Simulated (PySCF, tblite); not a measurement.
# CH₄FNO₄S₂: geometry, infrared bands and NMR shifts

Aim: predict the infrared bands and NMR shifts of CH₄FNO₄S₂ (`CS(=O)(=O)NS(=O)(=O)F`).

Programs: tblite 0.8.0 and PySCF 2.14.0, with density-fitted response routines of our own. Each step states its level of theory. These are calculated values for one molecule in the gas phase, unless marked as measured. Atoms count from 0, in the outputs and in this text.

## Step 1: The molecule as given

13 atoms, charge 0, multiplicity 1; geometry from: force field or distance geometry start.

Bonds of the start (Å): C0–S1 1.78, S1–O2 1.50, S1–O3 1.49, S1–N4 1.70, N4–S5 1.69, S5–O6 1.49, S5–O7 1.48, S5–F8 1.68, C0–H9 1.12, C0–H10 1.12, C0–H11 1.08, N4–H12 1.03.

## Step 2: Relaxing the molecule with GFN2-xTB

Job settings and geometry (Å):

```
{"job": {"kind": "relax", "xc": "GFN2-xTB", "basis": "xTB"}, "charge": 0, "multiplicity": 1}
C     -1.582400     0.572700    -0.356100
S     -0.748200    -0.932300     0.093600
O     -0.532600    -1.706300    -1.170100
O     -1.696500    -1.683500     0.956300
N      0.728400    -0.593000     0.863600
S      1.867700     0.249300    -0.060700
O      3.081200     0.559500     0.743500
O      2.286100    -0.402400    -1.321900
F      1.190600     1.739300    -0.445800
H     -2.682300     0.380800    -0.365600
H     -1.360200     1.271900     0.493700
H     -1.249300     0.927200    -1.323300
H      0.693200    -0.382800     1.874900
```

Run with:

```bash
OMP_NUM_THREADS=1 python probes_run.py task.json out
```

One launch serves the whole session: the jobs run in the order shown.

Standard output:

```text
step      E/eV     max force
  0    -940.43654    5.904
  1    -941.19945    2.419
  2    -941.38433    1.175
  3    -941.57096    1.383
  4    -941.68435    1.261
  5    -941.73730    0.613
  6    -941.76155    0.775
  7    -941.77792    0.564
  8    -941.79705    0.380
  9    -941.80736    0.180
 10    -941.80916    0.119
 11    -941.81096    0.119
 12    -941.81199    0.133
 13    -941.81287    0.096
 14    -941.81333    0.050
 15    -941.81376    0.057
 16    -941.81420    0.074
 17    -941.81472    0.075
 18    -941.81528    0.071
 19    -941.81595    0.073
 20    -941.81672    0.087
 21    -941.81748    0.084
 22    -941.81810    0.066
 23    -941.81850    0.050
 24    -941.81873    0.045
 25    -941.81893    0.038
 26    -941.81917    0.043
 27    -941.81954    0.054
 28    -941.82004    0.068
 29    -941.82057    0.075
 30    -941.82106    0.069
 31    -941.82154    0.062
 32    -941.82213    0.077
 33    -941.82287    0.098
 34    -941.82378    0.091
 35    -941.82495    0.096
 36    -941.82678    0.122
 37    -941.83007    0.176
 38    -941.83395    0.228
 39    -941.83529    0.245
 40    -941.83883    0.314
 41    -941.84278    0.137
 42    -941.84804    0.198
 43    -941.85532    0.328
 44    -941.86238    0.382
 45    -941.86308    0.321
 46    -941.87370    0.572
 47    -941.88167    0.252
 48    -941.88954    0.185
 49    -941.90463    0.372
 50    -941.90865    0.155
 51    -941.91303    0.168
 52    -941.91791    0.231
 53    -941.92370    0.273
 54    -941.92886    0.260
 55    -941.93186    0.130
 56    -941.93396    0.163
 57    -941.93626    0.171
 58    -941.93856    0.138
 59    -941.94133    0.103
 60    -941.94339    0.109
 61    -941.94594    0.122
 62    -941.94810    0.089
 63    -941.94937    0.104
 64    -941.94993    0.090
 65    -941.95046    0.074
 66    -941.95099    0.073
 67    -941.95130    0.056
 68    -941.95147    0.035
 69    -941.95156    0.033
 70    -941.95169    0.030
 71    -941.95188    0.035
 72    -941.95215    0.037
 73    -941.95243    0.043
 74    -941.95267    0.040
 75    -941.95293    0.057
 76    -941.95331    0.070
 77    -941.95371    0.073
 78    -941.95402    0.092
 79    -941.95435    0.052
 80    -941.95460    0.054
 81    -941.95496    0.077
 82    -941.95551    0.095
 83    -941.95613    0.097
 84    -941.95656    0.089
 85    -941.95675    0.060
 86    -941.95662    0.168
 87    -941.95699    0.039
 88    -941.95711    0.038
 89    -941.95763    0.111
 90    -941.95788    0.089
 91    -941.95849    0.239
 92    -941.95851    0.283
 93    -941.95958    0.039
 94    -941.95971    0.031
 95    -941.95999    0.048
 96    -941.96012    0.050
 97    -941.96028    0.035
 98    -941.96040    0.020
 99    -941.96051    0.060
100    -941.96066    0.063
101    -941.96107    0.062
102    -941.96144    0.070
103    -941.96215    0.069
104    -941.96342    0.092
105    -941.96577    0.148
106    -941.96911    0.298
107    -941.97565    0.218
108    -941.97657    0.734
109    -941.98568    0.303
110    -941.87364    1.356
111    -941.99286    0.314
112    -941.99757    0.288
113    -942.00269    0.648
114    -942.00948    0.214
115    -942.01394    0.191
116    -942.01762    0.325
117    -942.02143    0.299
118    -942.02727    0.325
119    -942.03507    0.576
120    -942.04679    0.688
121    -942.04530    0.840
122    -942.05703    0.427
123    -942.05989    0.532
124    -942.07061    0.248
125    -942.07294    0.205
126    -942.07504    0.137
127    -942.07617    0.128
128    -942.07685    0.068
129    -942.07755    0.113
130    -942.07814    0.146
131    -942.07866    0.063
132    -942.07897    0.060
133    -942.07922    0.074
134    -942.07952    0.093
135    -942.08002    0.123
136    -942.08094    0.097
137    -942.08207    0.115
138    -942.08313    0.095
139    -942.08417    0.090
140    -942.08497    0.070
141    -942.08613    0.086
142    -942.08692    0.107
143    -942.08834    0.107
144    -942.08972    0.130
145    -942.09128    0.111
146    -942.09192    0.037
147    -942.09207    0.025
148    -942.09212    0.030
149    -942.09214    0.014
150    -942.09215    0.006
```

The steps of the relaxation: (not every step is listed)

```
step  energy from step 0 (eV)  largest force (eV/Å)
   0                   0.0000                5.9039
   1                  -0.7629                2.4195
   2                  -0.9478                1.1747
   3                  -1.1344                1.3832
   4                  -1.2478                1.2610
   5                  -1.3008                0.6130
   6                  -1.3250                0.7747
   7                  -1.3414                0.5636
   8                  -1.3605                0.3805
  21                  -1.3809                0.0837
  34                  -1.3872                0.0906
  47                  -1.4451                0.2518
  60                  -1.5068                0.1091
  73                  -1.5159                0.0430
  86                  -1.5201                0.1681
  99                  -1.5240                0.0602
 112                  -1.5610                0.2880
 125                  -1.6364                0.2050
 138                  -1.6466                0.0950
 145                  -1.6547                0.1110
 146                  -1.6554                0.0366
 147                  -1.6555                0.0245
 148                  -1.6556                0.0303
 149                  -1.6556                0.0145
 150                  -1.6556                0.0059
```

Distances of close pairs at the start and the end, largest changes first:

| bond | before (Å) | after (Å) | change (Å) |
| --- | --- | --- | --- |
| S5–O6 | 1.488 | 1.404 | -0.085 |
| S5–O7 | 1.480 | 1.407 | -0.073 |
| S1–O2 | 1.497 | 1.426 | -0.072 |
| S1–O3 | 1.486 | 1.426 | -0.060 |
| S5–F8 | 1.681 | 1.630 | -0.052 |
| C0–H10 | 1.123 | 1.082 | -0.041 |
| N4–S5 | 1.692 | 1.652 | -0.040 |
| C0–H9 | 1.117 | 1.084 | -0.033 |

The next job starts from the end point, and lists it.

## Step 3: Infrared spectrum with GFN2-xTB

Job settings and geometry (Å):

```
{"job": {"kind": "ir", "xc": "GFN2-xTB", "basis": "xTB"}, "charge": 0, "multiplicity": 1}
C     -1.681761     0.349156    -0.597292
S     -0.660103    -0.859164     0.228677
O      0.093227    -1.623355    -0.710210
O     -1.392398    -1.534246     1.248671
N      0.481757     0.147364     0.982325
S      1.712150     0.286468    -0.110984
O      2.697951    -0.708813    -0.024263
O      1.190380     0.802795    -1.311704
F      2.383238     1.574117     0.629149
H     -2.432641    -0.179686    -1.172522
H     -2.141350     0.969499     0.160388
H     -1.021315     0.913650    -1.243789
H      0.766476    -0.137300     1.903827
```

Standard output:

```text
mode    cm-1     km/mol
  1      91.8      7.78
  2     111.9      4.68
  3     155.7      1.97
  4     157.0      0.12
  5     212.6      4.04
  6     223.4      8.39
  7     270.7      5.03
  8     303.1     12.56
  9     334.1     31.55
 10     407.3     52.19
 11     407.6    169.84
 12     437.6     83.34
 13     470.0     93.66
 14     502.7     76.96
 15     604.9    162.83
 16     671.6    452.60
 17     704.8    107.76
 18     745.3    315.60
 19     804.3    152.97
 20     854.7     48.46
 21     873.1     21.54
 22    1007.7    252.96
 23    1139.4    252.38
 24    1170.3    345.93
 25    1267.0    106.83
 26    1304.9    619.63
 27    1386.1    549.08
 28    1398.7     11.34
 29    1405.8     24.00
 30    3056.0      3.50
 31    3072.4      6.99
 32    3087.3      2.55
 33    3484.7     40.05
```

Which atoms move in the most intense modes:

```csv
cm⁻¹,km/mol,atoms
408,169.8,"O6 33 %, F8 16 %, O7 11 %, S5 10 %"
672,452.6,"F8 50 %, S5 40 %"
745,315.6,"N4 33 %, H12 24 %, S1 19 %"
1008,253.0,"H12 58 %, N4 33 %"
1139,252.4,"O2 32 %, O3 24 %, S1 20 %"
1170,345.9,"O7 32 %, O6 26 %, S5 20 %"
1305,619.6,"S1 44 %, O3 29 %, O2 25 %"
1386,549.1,"S5 45 %, O6 29 %, O7 24 %"
```

## Step 4: NMR shieldings: PBE0/pcSseg-1

Settings changed since step 3:

```diff
@@ -1,2 +1,2 @@
-{"job": {"kind": "ir", "xc": "GFN2-xTB", "basis": "xTB"}, "charge": 0, "multiplicity": 1}
+{"job": {"kind": "nmr", "xc": "PBE0", "basis": "pcSseg-1"}, "charge": 0, "multiplicity": 1}
 C     -1.681761     0.349156    -0.597292
```

Level: GIAO PBE0/pcSseg-1 NMR shielding, non-relativistic, gas phase.

Standard output:

```text
coarse grid: 13312 points
cycle   1  E = -1290.7621685742  dE =  3.233e+00  |g| = 1.665e+00  |ddm| = 3.907e+00
cycle   2  E = -1289.2142325375  dE =  1.548e+00  |g| = 3.398e+00  |ddm| = 3.686e+00
cycle   3  E = -1291.2311808721  dE = -2.017e+00  |g| = 3.609e-01  |ddm| = 2.718e+00
cycle   4  E = -1291.2522388209  dE = -2.106e-02  |g| = 1.631e-01  |ddm| = 3.581e-01
cycle   5  E = -1291.2566456480  dE = -4.407e-03  |g| = 4.488e-02  |ddm| = 1.108e-01
cycle   6  E = -1291.2569888743  dE = -3.432e-04  |g| = 1.561e-02  |ddm| = 3.754e-02
cycle   7  E = -1291.2570314891  dE = -4.261e-05  |g| = 3.597e-03  |ddm| = 1.214e-02
cycle   8  E = -1291.2570338550  dE = -2.366e-06  |g| = 1.053e-03  |ddm| = 3.054e-03
final grid: 123616 points
cycle   9  E = -1291.3588630856  dE = -2.429e-05  |g| = 1.273e-02  |ddm| = 2.414e-02
cycle  10  E = -1291.3588101750  dE =  5.291e-05  |g| = 2.085e-02  |ddm| = 2.252e-02
cycle  11  E = -1291.3588914334  dE = -8.126e-05  |g| = 2.935e-03  |ddm| = 1.573e-02
cycle  12  E = -1291.3588930482  dE = -1.615e-06  |g| = 3.791e-04  |ddm| = 2.441e-03
cycle  13  E = -1291.3588930714  dE = -2.321e-08  |g| = 1.991e-04  |ddm| = 3.794e-04
cycle  14  E = -1291.3588930780  dE = -6.576e-09  |g| = 5.681e-05  |ddm| = 1.565e-04
cycle  15  E = -1291.3588930786  dE = -5.725e-10  |g| = 1.280e-05  |ddm| = 4.336e-05
converged SCF energy = -1291.3588930786

GIAO shielding tensors (ppm)
atom      isotropic    diamagn.    paramagn.     s11        s22        s33       span
  0 C      139.253     256.012    -116.758    113.415    117.133    187.211     73.797
  1 S      203.597    1053.818    -850.221     56.648    187.601    366.541    309.893
  2 O       69.886     403.456    -333.569     35.308     54.408    119.943     84.635
  3 O       98.926     397.670    -298.744     65.957     86.371    144.450     78.493
  4 N       75.701     337.912    -262.210      4.016     74.376    148.712    144.696
  5 S      206.977    1051.204    -844.227     14.272    112.737    493.922    479.651
  6 O       76.219     395.880    -319.661     24.596     73.151    130.909    106.313
  7 O       98.875     400.559    -301.684     41.291     96.972    158.362    117.071
  8 F       89.586     474.740    -385.154    -60.141    -27.808    356.706    416.847
  9 H       28.680      28.372       0.309     25.874     26.041     34.126      8.252
 10 H       28.786      30.244      -1.459     25.860     26.503     33.993      8.133
 11 H       27.363      31.662      -4.299     22.351     29.229     30.508      8.156
 12 H       25.220      33.830      -8.610     21.341     25.691     28.629      7.288
```

It took 47 s on 1 thread of Arm Neoverse N1, shared host; peak memory 0.83 GiB.

Shifts follow as δ = σ(reference) − σ, with reference shieldings (ppm) from runs at the same level and on the same kind of geometry: ¹H TMS 31.72, ¹³C TMS 186.9, ¹⁹F CFCl3 170.9, ¹⁵N NH3 267.7, ¹⁷O H2O 336.1, ³³S CS2 504. The references are single molecules in the gas phase, so shifts against H2O, NH3 or PH3 are not on the usual liquid scales. Atoms listed in one row are averaged.

```csv
atoms,environment,σ (ppm),δ (ppm),δ scaled to CDCl3
C0,methyl carbon bonded to S,139.3,47.7,40.2
H12,hydrogen on a sulfonamide nitrogen,25.22,6.50,–
"H9, H10, H11",hydrogen on a methyl carbon bonded to S,28.28,3.44,3.35
S1,sulfonyl sulfur,204,300,–
S5,sulfonyl sulfur,207,297,–
"O2, O3",S=O oxygen,84.4,251.7,–
"O6, O7",S=O oxygen,87.5,248.5,–
N4,sulfonamide nitrogen,75.7,192.0,–
F8,fluorine bonded to S,89.6,81.4,–
```

The scaled column applies a straight-line fit of computed shieldings to shifts measured in CDCl3, with any fitted terms for Cl, Br or S neighbours, and one for carbons that bear F (root-mean-square error 0.16 ppm for H, 1.9 ppm for C).

Charges from the same density, by scheme (e):

| atoms | Mulliken | IAO | Hirshfeld | ESP fit |
| --- | --- | --- | --- | --- |
| C0 | -0.33 | -0.63 | -0.11 | -0.62 |
| S1 | 0.99 | 2.10 | 0.55 | 1.14 |
| O2, O3 | -0.49 | -0.86 | -0.29 | -0.49 |
| N4 | -0.59 | -0.85 | -0.17 | -0.75 |
| S5 | 1.37 | 2.29 | 0.59 | 1.13 |
| O6, O7 | -0.45 | -0.80 | -0.25 | -0.42 |
| F8 | -0.35 | -0.48 | -0.14 | -0.23 |

Mayer bond orders: C0–S1 0.93, S1–O2 1.76, S1–O3 1.82, S1–N4 0.83, N4–S5 0.96, S5–O6 1.92, S5–O7 1.82, S5–F8 0.84.

## Step 5: What came out

| quantity | value |
| --- | --- |
| strongest single infrared mode (GFN2-xTB) | 1305 cm⁻¹, 620 km/mol |
| zero-point energy (GFN2-xTB) | 45.9 kcal/mol |
| ¹³C shifts against TMS (PBE0/pcSseg-1) | 47.7 ppm |
| ¹H shifts against TMS (PBE0/pcSseg-1) | 6.50, 3.44 ppm |
| ³³S shifts against CS2 (PBE0/pcSseg-1) | 300, 297 ppm |
| ¹⁷O shifts against H2O (PBE0/pcSseg-1) | 251.7, 248.5 ppm |
| ¹⁵N shifts against NH3 (PBE0/pcSseg-1) | 192.0 ppm |
| ¹⁹F shifts against CFCl3 (PBE0/pcSseg-1) | 81.4 ppm |

What this shows: The optimisation took 150 steps and gained 1.656 eV; among the bonded pairs, S5–O6 changed most, from 1.488 to 1.404 Å. No mode is imaginary among the 33: a minimum at this level. The strongest single mode, at 1305 cm⁻¹, has its largest shares on S1, O3 and O2 (the list is cut at 3 atoms). Unscaled tight-binding wavenumbers are off by several per cent, some by more. Its intensities can rank the bands wrongly. At PBE0/pcSseg-1: The widest tensor belongs to S5: span 480 ppm, with a paramagnetic part of -844 ppm.
